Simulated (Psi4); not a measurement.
# CH5GaO2 (SMILES [CH3][Ga]([OH])[OH]) at B2PLYP/pcseg-2 (density fitting with def2-universal-jkfit, density fitting for correlation, sweep point 3)

What is the vertical ionisation energy of CH5GaO2 at B2PLYP/pcseg-2 (density fitting with def2-universal-jkfit, density fitting for correlation, sweep point 3)? 

Program for the calculation: Psi4 1.11.

### 1 The structure to begin with

CH5GaO2 has 9 atoms, charge 0, and is taken as a singlet. As SMILES, `[CH3][Ga]([OH])[OH]`. The coordinates come from a PBE0-D4/def2-TZVP relaxation. This is one conformer, not always the lowest.

Bond lengths: C1–Ga2 1.941 Å, Ga2–O3 1.791 Å, Ga2–O4 1.791 Å, C1–H5 1.090 Å, C1–H6 1.091 Å, C1–H7 1.091 Å, O3–H8 0.959 Å, O4–H9 0.959 Å. Some angles: C1–Ga2–O3 121.3°, C1–Ga2–O4 121.2°, O3–Ga2–O4 117.5°, Ga2–C1–H5 110.5°, Ga2–C1–H6 109.9°, Ga2–C1–H7 110.2°, Ga2–O3–H8 115.4°, Ga2–O4–H9 115.3°, H5–C1–H6 108.9°, H5–C1–H7 109.4°.

### 2 A single-point energy at B2PLYP/pcseg-2 (density fitting with def2-universal-jkfit, density fitting for correlation, sweep point 3)

Contents of calc.in:

```
memory 1600 MB

molecule molecule1 {
  0 1
  C      0.139500     0.740600    -1.385600
  Ga    -0.022300    -0.180400     0.314900
  O      0.237900    -1.947500     0.443200
  O     -0.435700     0.706800     1.814800
  H      0.259800     0.024500    -2.197900
  H      1.005300     1.404900    -1.368100
  H     -0.746600     1.349900    -1.568800
  H      0.141200    -2.314500     1.323600
  H     -0.490700     0.169600     2.607000
  units angstrom
  symmetry c1
}

set {
  basis                pcseg-2
  puream               true
  scf_type             df
  dft_radial_points    99
  dft_spherical_points 590
  num_frozen_docc      12
  df_basis_scf         def2-universal-jkfit
}

E, wfn = energy("b2plyp", return_wfn=True)
```

On the command line:

```sh
$ psi4 -i calc.in -o calc.out -n 1
```

calc.out:

```text
Psi4 1.11 release

   => Loading Basis Set <=

    Name: PCSEG-2
    Role: ORBITAL
    Keyword: BASIS

         ---------------------------------------------------------
                                   SCF
                              RKS Reference
                        1 Threads,   1525 MiB Core
         ---------------------------------------------------------

  ==> Geometry <==

    Molecular point group: c1
    Full point group: C1

    Geometry (in Angstrom), charge = 0, multiplicity = 1:

       Center              X                  Y                   Z               Mass
    ------------   -----------------  -----------------  -----------------  -----------------
         C            0.163717060771     0.933492127436    -1.724547203757    12.000000000000
         GA           0.001917060771     0.012492127436    -0.024047203757    68.925573500000
         O            0.262117060771    -1.754607872564     0.104252796243    15.994914619570
         O           -0.411482939229     0.899692127436     1.475852796243    15.994914619570
         H            0.284017060771     0.217392127436    -2.536847203757     1.007825032230
         H            1.029517060771     1.597792127436    -1.707047203757     1.007825032230
         H           -0.722382939229     1.542792127436    -1.907747203757     1.007825032230
         H            0.165417060771    -2.121607872564     0.984652796243     1.007825032230
         H           -0.466482939229     0.362492127436     2.268052796243     1.007825032230

  Running in c1 symmetry.

  Rotational constants: A =      0.20477  B =      0.17266  C =      0.09534 [cm^-1]
  Rotational constants: A =   6138.71280  B =   5176.36007  C =   2858.10674 [MHz]
  Nuclear repulsion =  287.743780181499119

  Charge       = 0
  Multiplicity = 1
  Electrons    = 58
  Nalpha       = 29
  Nbeta        = 29

  ==> Algorithm <==

  SCF Algorithm Type is DF.
  DIIS enabled.
  MOM disabled.
  Fractional occupation disabled.
  Guess Type is SAD.
  Energy threshold   = 1.00e-06
  Density threshold  = 1.00e-06
  Integral threshold = 1.00e-12

  ==> Primary Basis <==

  Basis Set: PCSEG-2
    Blend: PCSEG-2
    Number of shells: 75
    Number of basis functions: 203
    Number of Cartesian functions: 229
    Spherical Harmonics?: true
    Max angular momentum: 3

  ==> DFT Potential <==

   => LibXC <=

    Version 7.1.2

   => Composite Functional: B2PLYP <=

    B2PLYP Double Hybrid Exchange-Correlation Functional

    Deriv               =              1
    GGA                 =           TRUE
    Meta                =          FALSE

    Exchange Hybrid     =           TRUE
    MP2 Hybrid          =           TRUE

   => Exchange Functionals <=

    0.4700     XC_GGA_X_B88

   => Exact (HF) Exchange <=

    0.5300               HF

   => Correlation Functionals <=

    0.7300     XC_GGA_C_LYP

   => MP2 Correlation <=

    0.2700       MP2

   => LibXC Density Thresholds  <==

    XC_GGA_C_LYP:  1.00E-14
    XC_GGA_X_B88:  1.00E-15

   => Molecular Quadrature <=

    Radial Scheme          =       TREUTLER
    Pruning Scheme         =           NONE
    Nuclear Scheme         =       TREUTLER

    Blocking Scheme        =         OCTREE
    BS radius alpha        =              1
    Pruning alpha          =              1
    Radial Points          =             99
    Spherical Points       =            590
    Total Points           =         501586
    Total Blocks           =           3552
    Max Points             =            256
    Max Functions          =            198
    Weights Tolerance      =       1.00E-15

   => Loading Basis Set <=

    Name: DEF2-UNIVERSAL-JKFIT
    Role: JKFIT
    Keyword: DF_BASIS_SCF

  ==> Integral Setup <==

  DFHelper Memory: AOs need 0.181 GiB; user supplied 0.181 GiB.
  SCF_SUBTYPE=INCORE selected. In-core MEM_DF algorithm will be used.
  Using in-core AOs.

  ==> MemDFJK: Density-Fitted J/K Matrices <==

    J tasked:                   Yes
    K tasked:                   Yes
    wK tasked:                   No
    Memory [MiB]:               185
    Algorithm:                 Core
    Schwarz Cutoff:           1E-12
    Mask sparsity (%):       6.3530
    Fitting Condition:        1E-10

   => Auxiliary Basis Set <=

  Basis Set: DEF2-UNIVERSAL-JKFIT
    Blend: DEF2-UNIVERSAL-JKFIT
    Number of shells: 165
    Number of basis functions: 585
    Number of Cartesian functions: 746
    Spherical Harmonics?: true
    Max angular momentum: 5

  Cached 33.3% of DFT collocation blocks in 0.652 [GiB].

  Minimum eigenvalue in the overlap matrix is 1.1737579523E-03.
  Reciprocal condition number of the overlap matrix is 1.5252408217E-04.
    Using symmetric orthogonalization.

  ==> Pre-Iterations <==

  SCF Guess: Superposition of Atomic Densities via on-the-fly atomic UHF (no occupation information).

   -------------------------
    Irrep   Nso     Nmo
   -------------------------
     A        203     203
   -------------------------
    Total     203     203
   -------------------------

  ==> Iterations <==

                           Total Energy        Delta E     RMS |[F,P]|

   @DF-RKS iter SAD: -2111.45184219967723   -2.11145e+03   0.00000e+00
   @DF-RKS iter   1: -2114.58198468075670   -3.13014e+00   1.02870e-02 ADIIS/DIIS
   @DF-RKS iter   2: -2113.55530858734346    1.02668e+00   1.68278e-02 ADIIS/DIIS
   @DF-RKS iter   3: -2115.80076469041524   -2.24546e+00   7.36727e-04 ADIIS/DIIS
   @DF-RKS iter   4: -2115.80356164108935   -2.79695e-03   6.82012e-04 ADIIS/DIIS
   @DF-RKS iter   5: -2115.81068719348286   -7.12555e-03   8.04889e-05 DIIS
   @DF-RKS iter   6: -2115.81077930087213   -9.21074e-05   3.48786e-05 DIIS
   @DF-RKS iter   7: -2115.81080421545357   -2.49146e-05   4.28414e-06 DIIS
   @DF-RKS iter   8: -2115.81080478456352   -5.69110e-07   1.03738e-06 DIIS
   @DF-RKS iter   9: -2115.81080482274410   -3.81806e-08   2.37823e-07 DIIS
  Energy and wave function converged.

  ==> Post-Iterations <==

   Electrons on quadrature grid:
      Ntotal   =   58.0000010925 ; deviation = 1.093e-06

    Orbital Energies [Eh]
    ---------------------

    Doubly Occupied:

       1A   -375.041633     2A    -46.750441     3A    -41.325627
       4A    -41.320956     5A    -41.320648     6A    -19.704941
       7A    -19.704709     8A    -10.606303     9A     -5.849409
      10A     -4.061228    11A     -4.052006    12A     -4.050922
      13A     -1.115801    14A     -1.110405    15A     -0.973582
      16A     -0.973199    17A     -0.971666    18A     -0.967274
      19A     -0.954885    20A     -0.793853    21A     -0.570193
      22A     -0.547856    23A     -0.473994    24A     -0.471444
      25A     -0.453045    26A     -0.396989    27A     -0.381201
      28A     -0.375866    29A     -0.372979

    Virtual:

      30A      0.013739    31A      0.031964    32A      0.055177
      33A      0.078246    34A      0.107940    35A      0.111067
      36A      0.122371    37A      0.144631    38A      0.171979
      39A      0.173839    40A      0.201846    41A      0.220164
      42A      0.228256    43A      0.257892    44A      0.283608
      45A      0.286406    46A      0.334038    47A      0.356322
      48A      0.368214    49A      0.388230    50A      0.403088
      51A      0.410599    52A      0.431198    53A      0.438105
      54A      0.450567    55A      0.483509    56A      0.490050
      57A      0.515321    58A      0.517295    59A      0.587515
      60A      0.601139    61A      0.625800    62A      0.640872
      63A      0.748761    64A      0.786310    65A      0.879520
      66A      0.896590    67A      0.900565    68A      0.911555
      69A      0.934788    70A      0.966996    71A      0.981783
      72A      0.982735    73A      1.009972    74A      1.046317
      75A      1.051413    76A      1.056586    77A      1.062173
      78A      1.072108    79A      1.127600    80A      1.152732
      81A      1.173856    82A      1.178745    83A      1.185305
      84A      1.214514    85A      1.239164    86A      1.284692
      87A      1.311454    88A      1.325341    89A      1.355532
      90A      1.401463    91A      1.429286    92A      1.460531
      93A      1.497206    94A      1.538175    95A      1.591685
      96A      1.610597    97A      1.662546    98A      1.721106
      99A      1.769920   100A      1.820481   101A      1.837863
     102A      1.888436   103A      1.907229   104A      1.930236
     105A      1.935084   106A      1.947822   107A      1.999705
     108A      2.075774   109A      2.082567   110A      2.115702
     111A      2.189074   112A      2.218356   113A      2.325619
     114A      2.416853   115A      2.554209   116A      2.582091
     117A      2.596725   118A      2.650300   119A      2.680928
     120A      2.696971   121A      2.970942   122A      3.105074
     123A      3.359111   124A      3.425705   125A      3.451489
     126A      3.475938   127A      3.514725   128A      3.549498
     129A      3.561498   130A      3.625061   131A      3.708924
     132A      3.719377   133A      3.742005   134A      3.764885
     135A      3.915872   136A      3.933622   137A      3.962933
     138A      3.965153   139A      3.975674   140A      4.068558
     141A      4.084541   142A      4.143079   143A      4.158255
     144A      4.189217   145A      4.232236   146A      4.259863
     147A      4.270628   148A      4.275083   149A      4.301588
     150A      4.338115   151A      4.378269   152A      4.405343
     153A      4.452184   154A      4.494461   155A      4.582263
     156A      4.597484   157A      4.643623   158A      4.654869
     159A      4.664626   160A      4.686316   161A      4.695917
     162A      4.723948   163A      4.745698   164A      4.762081
     165A      4.773913   166A      4.800862   167A      4.831376
     168A      4.838054   169A      4.856160   170A      4.870401
     171A      4.899115   172A      4.930637   173A      5.177773
     174A      5.186778   175A      5.205454   176A      5.307343
     177A      5.340248   178A      5.764244   179A      5.836169
     180A      5.868768   181A      5.970126   182A      5.981687
     183A      5.989531   184A      6.012138   185A      6.224001
     186A      6.225088   187A      6.231097   188A      6.251374
     189A      6.289234   190A      6.299661   191A      6.335323
     192A      6.442440   193A      6.443941   194A      6.556810
     195A      6.564068   196A      6.570353   197A      6.604135
     198A      6.796324   199A      7.007348   200A      7.119932
     201A      7.249499   202A      7.424995   203A      7.527871

    Final Occupation by Irrep:
              A
    DOCC [    29 ]
    NA   [    29 ]
    NB   [    29 ]

  @DF-RKS Final Energy: -2115.81080482274410

   => Energetics <=

    Nuclear Repulsion Energy =            287.7437801814991190
    One-Electron Energy =               -3522.0319836058010878
    Two-Electron Energy =                1166.0101579973129446
    DFT Exchange-Correlation Energy =     -47.5327593957548302
    Empirical Dispersion Energy =           0.0000000000000000
    VV10 Nonlocal Energy =                  0.0000000000000000
    Total Energy =                      -2115.8108048227441031

Computation Completed

Properties will be evaluated at   0.000000,   0.000000,   0.000000 [a0]

Properties computed using the SCF density matrix

 Multipole Moments:

 ------------------------------------------------------------------------------------
     Multipole            Electronic (a.u.)      Nuclear  (a.u.)        Total (a.u.)
 ------------------------------------------------------------------------------------

 L = 1.  Multiply by 2.5417464519 to convert [e a0] to [Debye]
 Dipole X            :         -0.2715442            0.2586837           -0.0128605
 Dipole Y            :         -1.5081632            1.4130302           -0.0951330
 Dipole Z            :          2.7342343           -2.5527135            0.1815207
 Magnitude           :                                                    0.2053423

 ------------------------------------------------------------------------------------

	total time  =         26 seconds =       0.43 minutes

   => Loading Basis Set <=

    Name: (PCSEG-2 AUX)
    Role: RIFIT
    Keyword: DF_BASIS_MP2

	 --------------------------------------------------------
	                          DF-MP2
	      2nd-Order Density-Fitted Moller-Plesset Theory
	              RMP2 Wavefunction,   1 Threads

	 --------------------------------------------------------

   => Auxiliary Basis Set <=

  Basis Set: (PCSEG-2 AUX)
    Blend: DEF2-TZVPP-RI
    Number of shells: 153
    Number of basis functions: 537
    Number of Cartesian functions: 676
    Spherical Harmonics?: true
    Max angular momentum: 5

	 --------------------------------------------------------
	                 NBF =   203, NAUX =   537
	 --------------------------------------------------------
	   CLASS    FOCC     OCC    AOCC    AVIR     VIR    FVIR
	   PAIRS      12      29      17     174     174       0
	 --------------------------------------------------------

	-----------------------------------------------------------
	 ==================> DF-MP2 Energies <====================
	-----------------------------------------------------------
	 Reference Energy          =   -2115.8108048227441031 [Eh]
	 Singles Energy            =      -0.0000000000000000 [Eh]
	 Same-Spin Energy          =      -0.2611859800289204 [Eh]
	 Opposite-Spin Energy      =      -0.7378059849001178 [Eh]
	 Correlation Energy        =      -0.9989919649290382 [Eh]
	 Total Energy              =   -2116.8097967876733492 [Eh]
	-----------------------------------------------------------
	 ================> DF-SCS-MP2 Energies <==================
	-----------------------------------------------------------
	 SCS Same-Spin Scale       =       0.3333333333333333 [-]
	 SCS Opposite-Spin Scale   =       1.2000000000000000 [-]
	 SCS Same-Spin Energy      =      -0.0870619933429734 [Eh]
	 SCS Opposite-Spin Energy  =      -0.8853671818801414 [Eh]
	 SCS Correlation Energy    =      -0.9724291752231149 [Eh]
	 SCS Total Energy          =   -2116.7832339979672724 [Eh]
	-----------------------------------------------------------

    B2PLYP Energy Summary
    ---------------------
    DFT Reference Energy                  = -2115.8108048227441031
    Scaled MP2 Correlation                =    -0.2697278305308403
    @Final double-hybrid DFT total energy = -2116.0805326532749859

	total time  =          1 seconds =       0.02 minutes

    Psi4 run time: 0:00:26.34
```

Run time: 28 s. Hardware: 1 thread of AMD EPYC 9B14 (Zen 4), shared host; peak memory 1.1 GiB.

(Continued in part 2 of 2.)
